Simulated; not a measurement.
# PbSe2 (CdCl2 (3R octahedral) bulk): maximally localised Wannier functions, part 2 of 4

Aim: build maximally localised Wannier functions for PbSe2 (CdCl2 (3R octahedral) bulk) from several sets of trial orbitals, and check spreads and centres, and how well the models interpolate the bands. The runs, in order: PBE, anion s p, 6×6×6; PBE, anion s p, 4×4×4; PBE, anion p, 6×6×6; PBE, all s p, disentangled, 6×6×6; PBE, cation s and anion p, disentangled, 6×6×6; r2SCAN, anion s p, 6×6×6; r2SCAN, cation s and anion p, disentangled, 6×6×6; r2SCAN, all s p, disentangled, 6×6×6 (level, trial orbitals, Wannier mesh).

Plane waves, PAW; no spin-orbit coupling unless a run is so named. Earlier steps stand in the parts before.

### 4 PBE, anion p, 6×6×6

input.yaml reads:

```yaml
crystal:
  lattice:
    - [2.0150468107, 1.1633878186, 5.7137171184]
    - [-2.0150468107, 1.1633878186, 5.7137171184]
    - [0.0, -2.3267756372, 5.7137171184]
  atoms:
    - { symbol: Pb, position: [0.0, 0.0, 0.0] }
    - { symbol: Se, position: [0.2362761246, 0.2362761246, 0.2362761246] }
    - { symbol: Se, position: [0.7637238754, 0.7637238754, 0.7637238754] }
kpoints:
  mp_grid: { grid: [6, 6, 6] }
  band_path:
    path:
      - [[0.0, 0.0, 0.0], [0.5, 0.5, 0.5], [0.8056944625658, 0.1943055374342, 0.5]]
      - [[0.5, -0.1943055374342, 0.1943055374342], [0.5, -1.667176824453e-17, -1.667176824453e-17], [0.0, 0.0, 0.0], [0.3471527687171, -0.3471527687171, -3.386748602659e-17]]
      - [[0.6528472312829, -3.334353648906e-17, 0.3471527687171], [0.5, -3.334353648906e-17, 0.5], [0.0, 0.0, 0.0]]
    npoints: 10
hamiltonian:
  xc: pbe
scf:
  occupations: { method: fermi_dirac, width: 0.02 }
  n_extra_bands: 6
output:
  forces: false
  stress: false
  eigenvalues: true
  wannier:
    kmesh: [6, 6, 6]
    projections: [{ species: Se, l: p, shell: 4 }]
    minimise: true
    write_hr: true
    conv_tol: 1.0e-08
    max_iter: 3000
```

Command:

```console
dft run input.yaml --threads 4 --pin off --max-ram 3686MiB --backend cpu --events-out ev --progress --plain --runs-dir out
```

The log of the run:

```text
Warning: RAYON_NUM_THREADS=4 ignored (pool sized by the plan → 4); use --threads N
basis.fft_grid_basis auto: the FFT boxes are laid along the combinations [[1, 0, -1], [0, 1, -1], [0, 0, 1]] of the cell's own vectors, 4.030, 4.030 and 6.169 Å long. The dense box has 27×27×45 points. Along the cell's own vectors, as sized, it would have 45×45×45, 2.78 times as many. Of the 12 symmetry operations that the crystal satisfies within crystal.symmetry.tolerance (time reversal apart; of a slab, those that keep its plane) the dense box along the cell's own vectors carries 12, and the one as laid loses 8 of those. basis.fft_grid_basis: typed keeps the cell's own vectors: state it where this run's energies or levels are differenced outside the engine with another run's, or held beside a run that keeps those vectors.
scf.n_extra_bands = 6 over 23 filled bands (N_el = 46.0): the run solves 29 bands
Engine: dft, aarch64-unknown-linux-gnu
Pseudopotentials: kind: paw
Pseudopotential: Pb, paw, valence charge 14, recommended cutoff 420 eV (normal), Pb.paw
Pseudopotential: Se, paw, valence charge 16, recommended cutoff 420 eV (normal), Se.paw
Functional definition: PBE
  parameter kappa = 0.804
  parameter beta = 0.06672455060314922
  exchange = pbe_x(kappa = kappa, mu = beta*pi^2/3)
  correlation = pbe_c(beta = beta)
Crystal: 3 atoms, lattice volume = 80.367 Å³
Basis set: ecut = 420 eV, 1585 PW (Γ), FFT grids on a1−a3, a2−a3, a3
Bands: 29, of which v1, the nominal top of the filled ones, is band 23 counted from 1 (22 counted from 0)
Symmetry: 12 space group operations
Space group: R-3m (ITA 166), of the structure as read, at distance tolerance 4.3e-5 Å
k-points: 32 of 216
Non-local potential: Pb, projectors of the file, l = 0: 2, l = 1: 2, l = 2: 2, l = 3: 2
Non-local potential: Se, projectors of the file, l = 0: 2, l = 1: 2, l = 2: 3, l = 3: 1
PAW form: soft (Blöchl's): semilocal exchange-correlation on the pseudo side does not see the compensation charge
PAW one-centre angular grid: Pb, 590 points (default); XC on 64 Gauss nodes
PAW one-centre angular grid: Se, 590 points (default); XC on 64 Gauss nodes
Initial density: superposition of atomic densities (neutral atoms: chi_scale 0, normalization atom), corrected by the library's trained network
Initial wavefunctions: pseudopotential atomic-orbital guess
Functional: x = pbe(κ = 0.804, μ = 0.2195149727645171), c = pbe(β = 0.06672455060314922)
SCF iter   1: F=—  HF=-22844.669360 eV  |F-HF|=—  |Δ(HF+E_count)|=         —  Δρ=1.70e-3  dr2=3.29e-3  ethr=1.77e-3  ⟨swp⟩=6.9  Hψ=4097  notcnv=0
preconditioner: auto → LDOS  [insulator: Δε(μ)=0.057 eV  Ē_g=14.571 eV  σ=0.020 eV  W_gap=0.60  n_scr=22 (ndim 8)  ℏωp=21.1 eV  f_vac=0.044  D(μ)=2.16/eV (n_scr^D=16)  ε∞_Penn≈3.1  β→1.0]
SCF iter   2: F=—  HF=-22844.668491 eV  |F-HF|=—  |Δ(HF+E_count)|=   8.69e-4  Δρ=6.80e-4  dr2=4.36e-4  ethr=7.14e-6  ⟨swp⟩=2.3  Hψ=1989  notcnv=0  defer=46
SCF iter   3: F=—  HF=-22844.668318 eV  |F-HF|=—  |Δ(HF+E_count)|=   1.73e-4  Δρ=2.38e-4  dr2=4.78e-5  ethr=9.47e-7  ⟨swp⟩=2.0  Hψ=1761  notcnv=0  defer=46
SCF iter   4: F=—  HF=-22844.668301 eV  |F-HF|=—  |Δ(HF+E_count)|=   1.69e-5  Δρ=6.59e-5  dr2=2.61e-6  ethr=1.04e-7  ⟨swp⟩=2.0  Hψ=1619  notcnv=0  defer=46
SCF iter   5: F=—  HF=-22844.668301 eV  |F-HF|=—  |Δ(HF+E_count)|=   5.12e-8  Δρ=1.07e-5  dr2=1.38e-7  ethr=5.67e-9  ⟨swp⟩=2.0  Hψ=1271  notcnv=0  defer=46
SCF iter   6: F=-22844.668301 eV  HF=-22844.668301 eV  |F-HF|=4.15e-9  |Δ(HF+E_count)|=   4.34e-9  Δρ=2.22e-6  dr2=4.61e-9  ethr=2.17e-10  ⟨swp⟩=7.7  Hψ=3468  notcnv=0
SCF 1 converged in 6 iterations: F = -22844.668301 eV  dr2 = 4.61e-9
NSCF: frozen V_eff on 73 k-points
NSCF: frozen V_eff on 35 k-points
WARN: eigensolver did not converge in 2 slots of this pass, the one above among them; of largest residual over every band (k=34): 1 band(s) unlocked (lowest unlocked band 28, counted from 0; max residual 3.00e-5 eV among the unlocked bands, 3.00e-5 eV over every band); of lowest unlocked band (k=3): band 28
the Wannier pass solved 35 of the 216 points of its mesh, and has the states at the others by symmetry: states obtained by the crystal's operations at points that were solved too leave a residual of 2.50e-13 eV (read by the count's bands and the next), within 8.33e-6 eV
NSCF: frozen V_eff on 35 k-points
the Wannier pass solved 35 of the 216 points of its mesh, and has the states at the others by symmetry: states obtained by the crystal's operations at points that were solved too leave a residual of 3.31e-13 eV (read by the count's bands and the next), within 8.33e-6 eV
SCF converged after 6 iterations
Free energy (F): -22844.668301 eV
Harris-Foulkes:  -22844.668301 eV  (|F-HF|=4.15e-9)
Internal energy: -22844.665326 eV  (E = F + TS)
E sigma→0 (E₀):  -22844.666813 eV
Entropy (-TS):   -0.002975 eV (-0.992 meV/atom)
Fermi energy:    8.426756 eV
--- Per-component energies (eV) ---
  E_band       = -805.735164
  E_kinetic    = 525.768161
  E_local      = -5905.484403  (includes V_loc(G=0)·N_el)
  E_nonlocal   = -839.355311
  E_hartree    = 2821.752748
  E_xc         = -427.240190
  E_vxc        = -326.508402  (∫ρ·V_xc dr)
  E_paw        = -14232.355162  (= ΣΔE_a)
  E_vpaw       = 96.341593  (= ΣTr[D̂ρ^β])
  E_aug_tail   = -0.001063  (compensation charges beyond the density's cutoff)
  E_ewald      = -4787.750104
  E_smearing   = -0.002975  (= −TS)
  E_closure    = -0.000000  (closes the sum)
  Σ components = -22844.668301   (vs F -22844.668301, Δ=0.00e0)
--- Band table (eV; the first three rows and the last of 32) ---
  k-point 0: bands = ["-38.7477", "-38.7472", "-38.7430", "-38.7430", "-38.7415", "-38.7415", "-38.7254", "-38.7254", "-38.7252", "-38.7252", "-8.1457", "-8.1457", "-8.1021", "-8.0696", "-8.0696", "-5.3847", "-3.4282", "1.1177", "7.5747", "7.5747", "7.7450", "7.7699", "7.7699", "8.1277", "11.3697", "12.4205", "12.4205", "16.2665", "16.5219"]
  k-point 1: bands = ["-38.7476", "-38.7472", "-38.7430", "-38.7429", "-38.7416", "-38.7414", "-38.7254", "-38.7254", "-38.7252", "-38.7251", "-8.1804", "-8.1313", "-8.0916", "-8.0790", "-8.0671", "-5.1405", "-3.3291", "1.1636", "5.7230", "6.3123", "7.2143", "7.5861", "8.3372", "9.3342", "11.9313", "12.4755", "12.9761", "15.9700", "17.0090"]
  k-point 2: bands = ["-38.7475", "-38.7472", "-38.7431", "-38.7428", "-38.7418", "-38.7414", "-38.7255", "-38.7254", "-38.7252", "-38.7249", "-8.2583", "-8.1160", "-8.1036", "-8.0563", "-8.0482", "-4.4613", "-3.2458", "0.9212", "4.7429", "5.1735", "6.6663", "7.2238", "7.3568", "9.2888", "12.2608", "13.7511", "13.8741", "15.4474", "17.1620"]
  k-point 31: bands = ["-38.7477", "-38.7472", "-38.7429", "-38.7429", "-38.7416", "-38.7416", "-38.7254", "-38.7254", "-38.7252", "-38.7252", "-8.1452", "-8.1452", "-8.1008", "-8.0694", "-8.0694", "-4.7595", "-4.4314", "2.0385", "5.9970", "7.1307", "7.1307", "8.2120", "8.2120", "10.2902", "11.1707", "12.7558", "12.7558", "14.8531", "17.1407"]
Wannier search: line search 1 of at most 3000: gauge-dependent spread (as the search counts it) 0.9255247 Å², largest recent change 1.1e-1 Å² and fall left 5.0e-3 Å² against conv_tol 1.0e-8 Å², 0 stops escaped
```

It took 6.4 s on 4 threads of Arm Neoverse V1, shared host; peak memory 0.49 GiB.

The eigensolver's warning concerns residuals under 0.0001 eV, too small to move the results.

wannier.win names the bands that the functions span: 19-24 (counted from 1; 23 are filled by count, though the bands overlap).

The head of wannier.spreads.toml:

```toml
omega_i_ang2 = 19.979119522687014
omega_d_ang2 = 0.017159949655559212
omega_od_ang2 = 0.45707100590341576
omega_total_ang2 = 20.45335047824599
least_projectability = 0.4010040455097346
b_vectors_match_mmn = true
n_iter = 21
converged = true
rejected_fitted_steps = 0
```

The functions (centres in Å, on-site energies from the highest level of the last filled band):

| n | x | y | z | spread (Å²) | on-site (eV) | nearest atoms | distance (Å) |
| --- | --- | --- | --- | --- | --- | --- | --- |
| 1 | 0.261 | 0.151 | 4.339 | 3.409 | -1.844 | Se2 | 0.42 |
| 2 | -0.261 | 0.151 | 4.339 | 3.409 | -1.844 | Se2 | 0.42 |
| 3 | 0.000 | -0.301 | 4.339 | 3.409 | -1.844 | Se2 | 0.42 |
| 4 | -0.261 | -0.151 | 12.803 | 3.409 | -1.844 | Se3 | 0.42 |
| 5 | 0.261 | -0.151 | 12.803 | 3.409 | -1.844 | Se3 | 0.42 |
| 6 | 0.000 | 0.301 | 12.803 | 3.409 | -1.844 | Se3 | 0.42 |

The largest hoppings ⟨m, 0|H|n, R⟩, one of each Hermitian pair (signs follow the phases of the functions):

| m | n | R | distance (Å) | t (eV) |
| --- | --- | --- | --- | --- |
| 1 | 4 | 1 -1 -1 | 4.90 | -0.964 |
| 5 | 2 | 1 -1 1 | 4.90 | -0.964 |
| 6 | 3 | 1 1 -1 | 4.90 | -0.964 |
| 6 | 2 | 0 1 1 | 3.96 | 0.441 |
| 5 | 1 | 1 1 0 | 3.96 | -0.441 |
| 4 | 3 | 1 0 1 | 3.96 | -0.441 |
| 5 | 3 | 0 1 1 | 3.96 | 0.441 |
| 6 | 1 | 1 0 1 | 3.96 | -0.441 |
| 4 | 2 | 1 1 0 | 3.96 | -0.441 |
| 6 | 3 | 0 1 0 | 3.46 | 0.348 |
| 5 | 2 | 0 0 1 | 3.46 | 0.348 |
| 6 | 3 | 1 0 0 | 3.46 | 0.348 |
| 5 | 2 | 1 0 0 | 3.46 | 0.348 |
| 4 | 1 | 0 0 1 | 3.46 | 0.348 |

Interpolated bands at the corners of the path, eV from the highest level of the last filled band:

| point | e1 | e2 | e3 | e4 | e5 | e6 |
| --- | --- | --- | --- | --- | --- | --- |
| Γ | -1.12 | -1.12 | -0.95 | -0.93 | -0.93 | -0.57 |
| T | -2.70 | -1.56 | -1.56 | -0.48 | -0.48 | 1.59 |
| H_2 | -4.47 | -3.59 | -3.23 | -1.37 | -1.25 | 0.50 |
| H_0 | -4.47 | -3.59 | -3.23 | -1.37 | -1.25 | 0.50 |
| L | -4.33 | -3.15 | -2.42 | -2.26 | -1.64 | 0.47 |
| Γ | -1.12 | -1.12 | -0.95 | -0.93 | -0.93 | -0.57 |
| S_0 | -4.26 | -4.10 | -2.86 | -1.95 | -0.91 | 0.52 |
| S_2 | -4.26 | -4.10 | -2.86 | -1.95 | -0.91 | 0.52 |
| F | -4.96 | -2.97 | -1.89 | -1.50 | -0.36 | -0.10 |
| Γ | -1.12 | -1.12 | -0.95 | -0.93 | -0.93 | -0.57 |

Along the path each interpolated band stays within 0.02, 0.02, 0.02, 0.02, 0.02, 0.04 eV of the nearest computed level, from the lowest band up.

### 5 PBE, all s p, disentangled, 6×6×6

Changes to input.yaml since step 4:

```diff
@@ -21,3 +21,3 @@
   occupations: { method: fermi_dirac, width: 0.02 }
-  n_extra_bands: 6
+  n_extra_bands: 12
 output:
@@ -28,3 +28,7 @@
     kmesh: [6, 6, 6]
-    projections: [{ species: Se, l: p, shell: 4 }]
+    projections:
+      - { species: Se, l: s, shell: 4 }
+      - { species: Se, l: p, shell: 4 }
+      - { species: Pb, l: s, shell: 6 }
+      - { species: Pb, l: p, shell: 6 }
     minimise: true
@@ -33 +37,6 @@
     max_iter: 3000
+    disentanglement: { window: [-17.32, 24.68], frozen_window: [0.68, 10.18] }
+  write_density: true
+  write_potential: true
+  elf: true
+  volumetric_format: npy
```

Command:

```console
dft run input.yaml --threads 4 --pin off --max-ram 3686MiB --backend cpu --events-out ev --progress --plain --runs-dir out
```

The log of the run:

```text
Warning: RAYON_NUM_THREADS=4 ignored (pool sized by the plan → 4); use --threads N
basis.fft_grid_basis auto: the FFT boxes are laid along the combinations [[1, -1, 0], [0, 1, 0], [0, -1, 1]] of the cell's own vectors, 4.030, 6.169 and 4.030 Å long. The dense box has 27×45×27 points. Along the cell's own vectors, as sized, it would have 45×45×45, 2.78 times as many. Of the 12 symmetry operations that the crystal satisfies within crystal.symmetry.tolerance (time reversal apart; of a slab, those that keep its plane) the dense box along the cell's own vectors carries 12, and the one as laid loses 8 of those. basis.fft_grid_basis: typed keeps the cell's own vectors: state it where this run's energies or levels are differenced outside the engine with another run's, or held beside a run that keeps those vectors. Those combinations have planes normal to reciprocal vector 3, as the cell's own vectors have. Each planar average written beside output.write_density, output.write_potential has a row for each plane of the box: 27. The volumetric files lie along those combinations, not along the cell's own vectors: a cube or XSF file states them, and fields.json those of NumPy files.
scf.n_extra_bands = 12 over 23 filled bands (N_el = 46.0): the run solves 35 bands
[... 9 set-up lines as earlier in the session ...]
Crystal: 3 atoms, lattice volume = 80.367 Å³
Basis set: ecut = 420 eV, 1585 PW (Γ), FFT grids on a1−a2, a2, −a2+a3
Bands: 35, of which v1, the nominal top of the filled ones, is band 23 counted from 1 (22 counted from 0)
[... 2 set-up lines as earlier in the session ...]
k-points: 32 of 216
[... 8 set-up lines as earlier in the session ...]
SCF iter   1: F=—  HF=-22844.669295 eV  |F-HF|=—  |Δ(HF+E_count)|=         —  Δρ=1.71e-3  dr2=3.41e-3  ethr=1.77e-3  ⟨swp⟩=6.8  Hψ=5217  notcnv=0  defer=47
preconditioner: auto → LDOS  [insulator: Δε(μ)=0.057 eV  Ē_g=17.817 eV  σ=0.020 eV  W_gap=0.60  n_scr=22 (ndim 8)  ℏωp=21.1 eV  f_vac=0.044  D(μ)=2.16/eV (n_scr^D=16)  ε∞_Penn≈2.4  β→1.0]
SCF iter   2: F=—  HF=-22844.668578 eV  |F-HF|=—  |Δ(HF+E_count)|=   7.17e-4  Δρ=8.10e-4  dr2=6.25e-4  ethr=7.41e-6  ⟨swp⟩=2.8  Hψ=2253  notcnv=0  defer=227
SCF iter   3: F=—  HF=-22844.668312 eV  |F-HF|=—  |Δ(HF+E_count)|=   2.65e-4  Δρ=2.23e-4  dr2=4.13e-5  ethr=1.36e-6  ⟨swp⟩=2.0  Hψ=1786  notcnv=0  defer=227
SCF iter   4: F=—  HF=-22844.668300 eV  |F-HF|=—  |Δ(HF+E_count)|=   1.22e-5  Δρ=5.77e-5  dr2=1.79e-6  ethr=8.99e-8  ⟨swp⟩=2.0  Hψ=1630  notcnv=0  defer=227
SCF iter   5: F=—  HF=-22844.668301 eV  |F-HF|=—  |Δ(HF+E_count)|=   5.05e-7  Δρ=1.14e-5  dr2=1.33e-7  ethr=3.89e-9  ⟨swp⟩=2.0  Hψ=1287  notcnv=0  defer=227
SCF iter   6: F=-22844.668301 eV  HF=-22844.668301 eV  |F-HF|=4.53e-9  |Δ(HF+E_count)|=   3.91e-8  Δρ=2.31e-6  dr2=4.85e-9  ethr=2.17e-10  ⟨swp⟩=8.9  Hψ=5111  notcnv=0
SCF 1 converged in 6 iterations: F = -22844.668301 eV  dr2 = 4.85e-9
NSCF: frozen V_eff on 73 k-points
NSCF: frozen V_eff on 35 k-points
the Wannier pass solved 35 of the 216 points of its mesh, and has the states at the others by symmetry: states obtained by the crystal's operations at points that were solved too leave a residual of 2.92e-13 eV (read by the count's bands and the next), within 8.33e-6 eV
NSCF: frozen V_eff on 35 k-points
the Wannier pass solved 35 of the 216 points of its mesh, and has the states at the others by symmetry: states obtained by the crystal's operations at points that were solved too leave a residual of 3.27e-13 eV (read by the count's bands and the next), within 8.33e-6 eV
SCF converged after 6 iterations
Free energy (F): -22844.668301 eV
Harris-Foulkes:  -22844.668301 eV  (|F-HF|=4.53e-9)
Internal energy: -22844.665326 eV  (E = F + TS)
E sigma→0 (E₀):  -22844.666813 eV
Entropy (-TS):   -0.002975 eV (-0.992 meV/atom)
Fermi energy:    8.426763 eV
--- Per-component energies (eV) ---
  E_band       = -805.733903
  E_kinetic    = 525.768085
  E_local      = -5905.483896  (includes V_loc(G=0)·N_el)
  E_nonlocal   = -839.354690
  E_hartree    = 2821.752288
  E_xc         = -427.240151
  E_vxc        = -326.508360  (∫ρ·V_xc dr)
  E_paw        = -14232.355795  (= ΣΔE_a)
  E_vpaw       = 96.341775  (= ΣTr[D̂ρ^β])
  E_aug_tail   = -0.001063  (compensation charges beyond the density's cutoff)
  E_ewald      = -4787.750104
  E_smearing   = -0.002975  (= −TS)
  E_closure    = -0.000000  (closes the sum)
  Σ components = -22844.668301   (vs F -22844.668301, Δ=0.00e0)
--- Band table (eV; the first three rows and the last of 32) ---
  k-point 0: bands = ["-38.7476", "-38.7472", "-38.7430", "-38.7430", "-38.7414", "-38.7414", "-38.7254", "-38.7254", "-38.7252", "-38.7252", "-8.1457", "-8.1457", "-8.1021", "-8.0696", "-8.0696", "-5.3847", "-3.4282", "1.1177", "7.5747", "7.5747", "7.7450", "7.7699", "7.7699", "8.1277", "11.3697", "12.4205", "12.4205", "16.2665", "16.5219", "16.5219", "18.2289", "18.8562", "20.0818", "20.2201", "20.2201"]
  k-point 1: bands = ["-38.7476", "-38.7472", "-38.7430", "-38.7429", "-38.7415", "-38.7414", "-38.7254", "-38.7254", "-38.7251", "-38.7251", "-8.1804", "-8.1313", "-8.0916", "-8.0790", "-8.0671", "-5.1404", "-3.3290", "1.1636", "5.7230", "6.3123", "7.2143", "7.5861", "8.3372", "9.3342", "11.9313", "12.4755", "12.9761", "15.9700", "17.0090", "17.0857", "18.1658", "18.5597", "19.9310", "20.1147", "20.8940"]
  k-point 2: bands = ["-38.7474", "-38.7472", "-38.7430", "-38.7427", "-38.7417", "-38.7413", "-38.7254", "-38.7253", "-38.7251", "-38.7249", "-8.2583", "-8.1160", "-8.1036", "-8.0563", "-8.0482", "-4.4612", "-3.2458", "0.9212", "4.7429", "5.1735", "6.6663", "7.2238", "7.3568", "9.2888", "12.2608", "13.7511", "13.8741", "15.4474", "17.1620", "18.3400", "18.4938", "18.9953", "20.4833", "20.7747", "21.3708"]
  k-point 31: bands = ["-38.7477", "-38.7471", "-38.7428", "-38.7428", "-38.7415", "-38.7415", "-38.7254", "-38.7254", "-38.7252", "-38.7252", "-8.1453", "-8.1453", "-8.1008", "-8.0694", "-8.0694", "-4.7595", "-4.4314", "2.0385", "5.9970", "7.1307", "7.1307", "8.2120", "8.2120", "10.2902", "11.1707", "12.7558", "12.7558", "14.8531", "17.1407", "17.1407", "17.5181", "18.4876", "18.5809", "18.5809", "19.0395"]
Wannier search: line search 1 of at most 3000: gauge-dependent spread (as the search counts it) 7.1584785 Å², largest recent change 1.8e0 Å² and fall left 4.6e-3 Å² against conv_tol 1.0e-8 Å², 0 stops escaped
WARN: <dir> 50 periodic images of 50 elements of H(R) lie 4.88e-4 to 1.95e-3 Å beyond their element's nearest image, near the 9.77e-4 Å window within which an element is shared among its images; whether they share it moves the interpolated H(k) by 7.0e-3 eV (Frobenius norm, root mean square over the Brillouin zone); at the model's own mesh points H(k) does not change
```

Wall time 12 s (4 threads of Arm Neoverse V1, shared host); peak memory 0.61 GiB.

The windows are typed on the program's own energy scale, on which the last band filled by count tops at 8.70 eV (the bands overlap, so it is not filled everywhere).

The head of wannier.spreads.toml:

```toml
omega_i_ang2 = 15.196947080627496
omega_d_ang2 = 0.008124785960053865
omega_od_ang2 = 3.3057713947464875
omega_total_ang2 = 18.51084326133404
least_projectability = 0.8697056212372969
b_vectors_match_mmn = true
n_iter = 54
converged = true
rejected_fitted_steps = 3
dis_converged = true
dis_n_iter = 205
dis_n_moved = 0
dis_level_miss = 0.0018285543275361154
```

The functions (centres in Å, on-site energies from the highest level of the last filled band):

| n | x | y | z | spread (Å²) | on-site (eV) | nearest atoms | distance (Å) |
| --- | --- | --- | --- | --- | --- | --- | --- |
| 1 | 0.000 | 0.000 | 4.578 | 1.329 | -3.924 | Se2 | 0.53 |
| 2 | 0.000 | 0.000 | 12.563 | 1.329 | -3.927 | Se3 | 0.53 |
| 3 | 0.476 | -0.275 | 3.858 | 1.322 | -3.478 | Se2 | 0.58 |
| 4 | -0.476 | -0.275 | 3.858 | 1.322 | -3.478 | Se2 | 0.58 |
| 5 | 0.000 | 0.550 | 3.858 | 1.322 | -3.478 | Se2 | 0.58 |
| 6 | -0.476 | 0.275 | 13.283 | 1.324 | -3.466 | Se3 | 0.58 |
| 7 | 0.476 | 0.275 | 13.283 | 1.324 | -3.466 | Se3 | 0.58 |
| 8 | 0.000 | -0.550 | 13.283 | 1.324 | -3.466 | Se3 | 0.58 |
| 9 | -0.509 | -0.294 | -0.208 | 1.977 | -0.224 | Pb1 | 0.62 |
| 10 | 0.000 | 0.000 | 0.622 | 1.984 | -0.271 | Pb1 | 0.62 |
| 11 | 0.509 | -0.294 | -0.208 | 1.977 | -0.224 | Pb1 | 0.62 |
| 12 | 0.000 | 0.587 | -0.207 | 1.977 | -0.224 | Pb1 | 0.62 |

The largest hoppings ⟨m, 0|H|n, R⟩, one of each Hermitian pair (signs follow the phases of the functions):

| m | n | R | distance (Å) | t (eV) |
| --- | --- | --- | --- | --- |
| 1 | 4 | 0 0 0 | 0.91 | 2.839 |
| 1 | 5 | 0 0 0 | 0.91 | -2.839 |
| 1 | 3 | 0 0 0 | 0.91 | 2.839 |
| 2 | 6 | 0 0 0 | 0.91 | -2.831 |
| 2 | 8 | 0 0 0 | 0.91 | 2.831 |
| 2 | 7 | 0 0 0 | 0.91 | -2.831 |
| 6 | 8 | 0 0 0 | 0.95 | 2.633 |
| 7 | 8 | 0 0 0 | 0.95 | 2.633 |

Interpolated bands at the corners of the path, eV from the highest level of the last filled band (the lowest 4 left out):

| point | e5 | e6 | e7 | e8 | e9 | e10 | e11 | e12 |
| --- | --- | --- | --- | --- | --- | --- | --- | --- |
| Γ | -1.12 | -0.95 | -0.93 | -0.93 | -0.57 | 3.30 | 4.06 | 4.06 |
| T | -1.56 | -1.56 | -0.48 | -0.48 | 1.60 | 2.78 | 4.09 | 4.09 |
| H_2 | -3.58 | -3.22 | -1.37 | -1.24 | 0.50 | 4.22 | 5.55 | 5.71 |
| H_0 | -3.58 | -3.22 | -1.37 | -1.24 | 0.50 | 4.22 | 5.55 | 5.71 |
| L | -3.15 | -2.42 | -2.26 | -1.64 | 0.47 | 3.96 | 5.58 | 5.96 |
| Γ | -1.12 | -0.95 | -0.93 | -0.93 | -0.57 | 3.30 | 4.06 | 4.06 |
| S_0 | -4.10 | -2.85 | -1.95 | -0.91 | 0.52 | 4.61 | 5.23 | 5.77 |
| S_2 | -4.10 | -2.85 | -1.95 | -0.91 | 0.52 | 4.61 | 5.23 | 5.77 |
| F | -2.97 | -1.89 | -1.50 | -0.36 | -0.10 | 3.35 | 4.56 | 5.75 |
| Γ | -1.12 | -0.95 | -0.93 | -0.93 | -0.57 | 3.30 | 4.06 | 4.06 |

Along the path each interpolated band stays within 0.31, 0.23, 0.00, 0.01, 0.02, 0.01, 0.01, 0.02, 0.01, 0.76, 0.68, 0.69 eV of the nearest computed level, from the lowest band up; bands outside the frozen window needn't match, and between the mesh's points a coarse mesh lets the others stray too.

[end of part 2 of 4]
